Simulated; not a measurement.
# Sn (bcc): from the first guess to the electronic structure, part 2 of 2

Task: find the zero-pressure cell of Sn (bcc) and describe its electrons. The run doesn't test whether this is the element's stable form.

DFT HSE06, scalar-relativistic, plane waves, PAW (the target; the first runs use scalar-relativistic PBE).

### Step 7. Next volume: 26.345 Å³/atom

input.yaml

```yaml
crystal:
  lattice:
    - [-1.8744788695, 1.8744788695, 1.8744788695]
    - [1.8744788695, -1.8744788695, 1.8744788695]
    - [1.8744788695, 1.8744788695, -1.8744788695]
  atoms:
    - { symbol: Sn, position: [0.0, 0.0, 0.0] }
basis:
  ecutwfc: 420
  ecutrho_ratio: 4
kpoints:
  mp_grid: { grid: [8, 8, 8] }
hamiltonian:
  xc: hse06
scf:
  occupations: { method: gaussian, width: 0.05 }
output:
  forces: true
  stress: true
  eigenvalues: true
```

The program printed, shortened:

```text
Warning: output.stress: scf.convergence.dr2_threshold = 1e-7 eV (the SCF's general default) is looser than the 1e-10 eV advised for a printed stress (1e-10 eV for each atom of the cell: 1). What an SCF threshold leaves in a stress goes as its square root, and in the free energy as the [...]
Warning: output.stress: scf.exx.energy_threshold = 1e-6 eV is looser than the 1e-8 eV advised for a stress under a hybrid functional (1e-8 eV for each atom of the cell: 1). Every SCF of the exchange loop can meet its threshold on dr2 while the loop round them stops early: no threshold on [...]
Warning: RAYON_NUM_THREADS=4 ignored (pool sized by the plan → 4); use --threads N
[...]
Pseudopotentials: kind: paw
Pseudopotential: Sn, paw, valence charge 14, recommended cutoff 420 eV (normal), Sn.paw
Functional definition: HSE06
[...]
Crystal: 1 atoms, lattice volume = 26.345 Å³
Basis set: ecut = 420 eV, 531 PW (Γ), exchange–correlation on 48×48×48 points (8 copies of the dense FFT grid, shifted against one another)
Bands: 11, of which v1, the nominal top of the filled ones, is band 7 counted from 1 (6 counted from 0)
Symmetry: 48 space group operations
[...]
Frozen-core exchange: fock
[...]
SCF iter   4: F=-6028.168331 eV  HF=-6028.168331 eV  |F-HF|=7.28e-11  |Δ(HF+E_count)|=   3.90e-8  Δρ=9.42e-7  dr2=1.83e-10  ethr=2.05e-11  ⟨swp⟩=4.0  Hψ=936  notcnv=0  defer=1
[...]
hybrid outer 2: dexx = +1.997e-7 eV, tail = 4.12e-9 eV, Δε = 3.72e-3 eV (about 8.91e-5 eV left of the loop's levels)
hybrid SCF converged: 2 outer / 9 inner (+5 warm-up), last move |dexx| = 2.00e-7 eV, tail = 4.12e-9 eV
Stability not checked: this state was not tested for a lower state beside it, because the functional holds exact exchange (a hybrid, or Hartree-Fock), whose exchange loop this test does not read (fock_operator; see scf.lower_state_search)
Free energy (F): -6028.168331 eV
Frozen-core exchange: fock
[...]
E sigma→0 (E₀):  -6028.168157 eV
Entropy (-TS):   -0.000348 eV (-0.348 meV/atom)
Fermi energy:    11.222251 eV
[...]
--- Forces (eV/Å), atoms counted from 1 ---
  atom   1  Sn     0.00000000    -0.00000000    -0.00000000
[...]
--- Stress (GPa, compression-positive) ---
        0.693888       0.000000       0.000000
        0.000000       0.693888      -0.000000
        0.000000      -0.000000       0.693888
  P = ⅓ Tr σ = 0.6939 GPa (6.939 kbar)
--- Band table (eV; the first three rows and the last of 29) ---
  k-point 0: bands = ["-12.6594", "-12.6594", "-12.6594", "-12.4996", "-12.4996", "-1.4568", "20.4383", "20.4383", "20.4383", "24.2105", "24.2105"]
[...]
```

It took 18 s on 4 threads of an Arm CPU, shared host; peak memory 1.3 GiB.

In short: volume 26.345 Å³/atom, pressure 0.69 GPa, no gap.

### Step 8. Volume 26.737 Å³/atom

Changes to input.yaml since step 7:

```diff
@@ -2,5 +2,5 @@
   lattice:
-    - [-1.8744788695, 1.8744788695, 1.8744788695]
-    - [1.8744788695, -1.8744788695, 1.8744788695]
-    - [1.8744788695, 1.8744788695, -1.8744788695]
+    - [-1.8837207244, 1.8837207244, 1.8837207244]
+    - [1.8837207244, -1.8837207244, 1.8837207244]
+    - [1.8837207244, 1.8837207244, -1.8837207244]
   atoms:
```

The program printed, shortened:

```text
Warning: output.stress: scf.convergence.dr2_threshold = 1e-7 eV (the SCF's general default) is looser than the 1e-10 eV advised for a printed stress (1e-10 eV for each atom of the cell: 1). What an SCF threshold leaves in a stress goes as its square root, and in the free energy as the [...]
Warning: output.stress: scf.exx.energy_threshold = 1e-6 eV is looser than the 1e-8 eV advised for a stress under a hybrid functional (1e-8 eV for each atom of the cell: 1). Every SCF of the exchange loop can meet its threshold on dr2 while the loop round them stops early: no threshold on [...]
Warning: RAYON_NUM_THREADS=4 ignored (pool sized by the plan → 4); use --threads N
[...]
Pseudopotentials: kind: paw
Pseudopotential: Sn, paw, valence charge 14, recommended cutoff 420 eV (normal), Sn.paw
Functional definition: HSE06
[...]
Crystal: 1 atoms, lattice volume = 26.737 Å³
Basis set: ecut = 420 eV, 531 PW (Γ), exchange–correlation on 48×48×48 points (8 copies of the dense FFT grid, shifted against one another)
Bands: 11, of which v1, the nominal top of the filled ones, is band 7 counted from 1 (6 counted from 0)
Symmetry: 48 space group operations
[...]
Frozen-core exchange: fock
[...]
SCF iter   4: F=-6028.169015 eV  HF=-6028.169015 eV  |F-HF|=1.28e-10  |Δ(HF+E_count)|=   4.08e-8  Δρ=1.02e-6  dr2=2.14e-10  ethr=4.38e-11  ⟨swp⟩=4.1  Hψ=844  notcnv=0  defer=1
[...]
hybrid outer 2: dexx = +2.272e-7 eV, tail = 4.43e-9 eV, Δε = 3.14e-3 eV (about 7.68e-5 eV left of the loop's levels)
hybrid SCF converged: 2 outer / 9 inner (+6 warm-up), last move |dexx| = 2.27e-7 eV, tail = 4.43e-9 eV
Stability not checked: this state was not tested for a lower state beside it, because the functional holds exact exchange (a hybrid, or Hartree-Fock), whose exchange loop this test does not read (fock_operator; see scf.lower_state_search)
Free energy (F): -6028.169015 eV
Frozen-core exchange: fock
[...]
E sigma→0 (E₀):  -6028.168693 eV
Entropy (-TS):   -0.000643 eV (-0.643 meV/atom)
Fermi energy:    10.983061 eV
[...]
--- Forces (eV/Å), atoms counted from 1 ---
  atom   1  Sn     0.00000000    -0.00000000     0.00000000
[...]
--- Stress (GPa, compression-positive) ---
       -0.118499      -0.000000      -0.000000
        0.000000      -0.118499       0.000000
       -0.000000      -0.000000      -0.118499
  P = ⅓ Tr σ = -0.1185 GPa (-1.185 kbar)
--- Band table (eV; the first three rows and the last of 29) ---
  k-point 0: bands = ["-12.8748", "-12.8748", "-12.8748", "-12.7219", "-12.7219", "-1.5606", "20.0652", "20.0652", "20.0652", "23.9523", "23.9523"]
[...]
```

Run time: 19 s. Hardware: 4 threads of an Arm CPU, shared host; peak memory 1.4 GiB.

In short: volume 26.737 Å³/atom, pressure -0.12 GPa, no gap.

### Step 9. The way to zero pressure

```
step  level   mesh  relaxed  volume (Å³/atom)  pressure (GPa)
   2    PBE  8×8×8  nothing            27.054            1.23
   3    PBE  8×8×8  nothing            27.276            0.93
   4    PBE  8×8×8  nothing            28.016            0.03
   5  HSE06  8×8×8  nothing            28.016           -1.77
   6  HSE06  8×8×8  nothing            27.685           -1.47
   7  HSE06  8×8×8  nothing            26.345            0.69
   8  HSE06  8×8×8  nothing            26.737           -0.12
```

How the cell compares, before and after:

| cell as typed | before | after | change |
| --- | --- | --- | --- |
| a (Å) | 3.276 | 3.263 | -0.4 % |
| b (Å) | 3.276 | 3.263 | -0.4 % |
| c (Å) | 3.276 | 3.263 | -0.4 % |
| volume (Å³/atom) | 27.054 | 26.737 | -1.2 % |
| shortest distance (Å) | 3.276 | 3.263 | -0.4 % |
| space group | Im-3m | Im-3m | same |

### Step 10. Bands and density of states at the final cell

Changes to input.yaml since step 8:

```diff
@@ -12,2 +12,7 @@
   mp_grid: { grid: [8, 8, 8] }
+  band_path:
+    path:
+      - [[0.0, 0.0, 0.0], [0.5, -0.5, 0.5], [0.0, 0.0, 0.5], [0.0, 0.0, 0.0], [0.25, 0.25, 0.25], [0.5, -0.5, 0.5]]
+      - [[0.25, 0.25, 0.25], [0.0, 0.0, 0.5]]
+    npoints: 4
 hamiltonian:
@@ -20 +25,4 @@
   eigenvalues: true
+  populations: true
+  dos: { projected: true, de: 0.02 }
+  bader: false
```

The program printed, shortened:

```text
Warning: output.stress: scf.convergence.dr2_threshold = 1e-7 eV (the SCF's general default) is looser than the 1e-10 eV advised for a printed stress (1e-10 eV for each atom of the cell: 1). What an SCF threshold leaves in a stress goes as its square root, and in the free energy as the [...]
Warning: output.stress: scf.exx.energy_threshold = 1e-6 eV is looser than the 1e-8 eV advised for a stress under a hybrid functional (1e-8 eV for each atom of the cell: 1). Every SCF of the exchange loop can meet its threshold on dr2 while the loop round them stops early: no threshold on [...]
Warning: RAYON_NUM_THREADS=4 ignored (pool sized by the plan → 4); use --threads N
[...]
Pseudopotentials: kind: paw
Pseudopotential: Sn, paw, valence charge 14, recommended cutoff 420 eV (normal), Sn.paw
Functional definition: HSE06
[...]
Crystal: 1 atoms, lattice volume = 26.737 Å³
Basis set: ecut = 420 eV, 531 PW (Γ), exchange–correlation on 48×48×48 points (8 copies of the dense FFT grid, shifted against one another)
Bands: 11, of which v1, the nominal top of the filled ones, is band 7 counted from 1 (6 counted from 0)
Symmetry: 48 space group operations
[...]
hybrid outer 2: dexx = +2.272e-7 eV, tail = 4.43e-9 eV, Δε = 3.14e-3 eV (about 7.68e-5 eV left of the loop's levels)
NSCF: frozen V_eff on 26 k-points
hybrid SCF converged: 2 outer / 9 inner (+6 warm-up), last move |dexx| = 2.27e-7 eV, tail = 4.43e-9 eV
Stability not checked: this state was not tested for a lower state beside it, because the functional holds exact exchange (a hybrid, or Hartree-Fock), whose exchange loop this test does not read (fock_operator; see scf.lower_state_search)
Free energy (F): -6028.169015 eV
Frozen-core exchange: fock
[...]
E sigma→0 (E₀):  -6028.168693 eV
Entropy (-TS):   -0.000643 eV (-0.643 meV/atom)
Fermi energy:    10.983061 eV
[...]
--- Forces (eV/Å), atoms counted from 1 ---
  atom   1  Sn     0.00000000    -0.00000000     0.00000000
[...]
--- Stress (GPa, compression-positive) ---
       -0.118499      -0.000000      -0.000000
        0.000000      -0.118499       0.000000
       -0.000000      -0.000000      -0.118499
  P = ⅓ Tr σ = -0.1185 GPa (-1.185 kbar)
--- Band table (eV; the first three rows and the last of 29) ---
  k-point 0: bands = ["-12.8748", "-12.8748", "-12.8748", "-12.7219", "-12.7219", "-1.5606", "20.0652", "20.0652", "20.0652", "23.9523", "23.9523"]
[...]
--- Löwdin populations: 1 site ---
  site symbol       q [e]
     0     Sn     13.9549
  spilling = 0.003225 (of n_electrons = 14.000000)
```

It took 2 min on 4 threads of an Arm CPU, shared host; peak memory 1.4 GiB.

Read off: volume 26.737 Å³/atom, pressure -0.12 GPa, a metal on this mesh.

From the band file, the three levels under and over the Fermi level at the path's corners (eV, zero at the Fermi level):

```
point             filled
    Γ             -12.54
    H  -0.50 -0.50 -0.50
    N        -7.10 -5.08
    P  -1.63 -1.63 -1.63
```

Empty levels over 4.2 eV, where the set of bands solved is no longer complete, are left out.

Where fewer filled levels are listed, no further ones lie within 9 eV under the Fermi level in the band file.

Bands that cross the Fermi level on the path (counted from 0), with the number of crossings: 6: 3, 7: 4, 8: 6.

The density of states, summed over windows 1 eV wide (Fermi level at zero):

```
from  to  total  Sn 5p  Sn 5s
  -7  -6   0.45   0.10   0.35
  -6  -5   0.13   0.04   0.10
  -5  -4   0.11   0.07   0.04
  -4  -3   0.42   0.35   0.06
  -3  -2   0.49   0.39   0.10
  -2  -1   0.44   0.35   0.08
  -1   0   0.51   0.42   0.07
   0   1   0.51   0.43   0.06
   1   2   0.53   0.46   0.05
   2   3   0.55   0.47   0.05
   3   4   0.57   0.48   0.04
```

Below -7 eV the file holds 1.0 more states, down to its end at -10 eV.

### Step 11. Summary of results

This closing draws on all 2 parts. Changes of volume or cell count from the first structure of part 1.

| quantity | value |
| --- | --- |
| space group | Im-3m (No. 229) |
| conventional cell | a = 3.767 Å, b = 3.767 Å, c = 3.767 Å, α = 90.00°, β = 90.00°, γ = 90.00° |
| volume | 26.737 Å³/atom |
| pressure | -0.12 GPa |
| gap | none (metal) |
| states at the Fermi level | about 0.5 per eV per cell |

**Reading.** Over the 7 runs shown the cell moved from 27.05 to 26.74 Å³/atom, a change of -1.2 %. The pressure is still -0.12 GPa there, so this is not yet the equilibrium volume. It comes out metallic; the largest share of the states at the Fermi level is Sn 5p (88 % of the projected weight). The program warned that the SCF threshold is loose for the stress of this hybrid run. For a metal under a hybrid functional this mesh is coarse. Spin–orbit coupling is left out, though the cell holds Sn; it can open a gap where p bands cross.
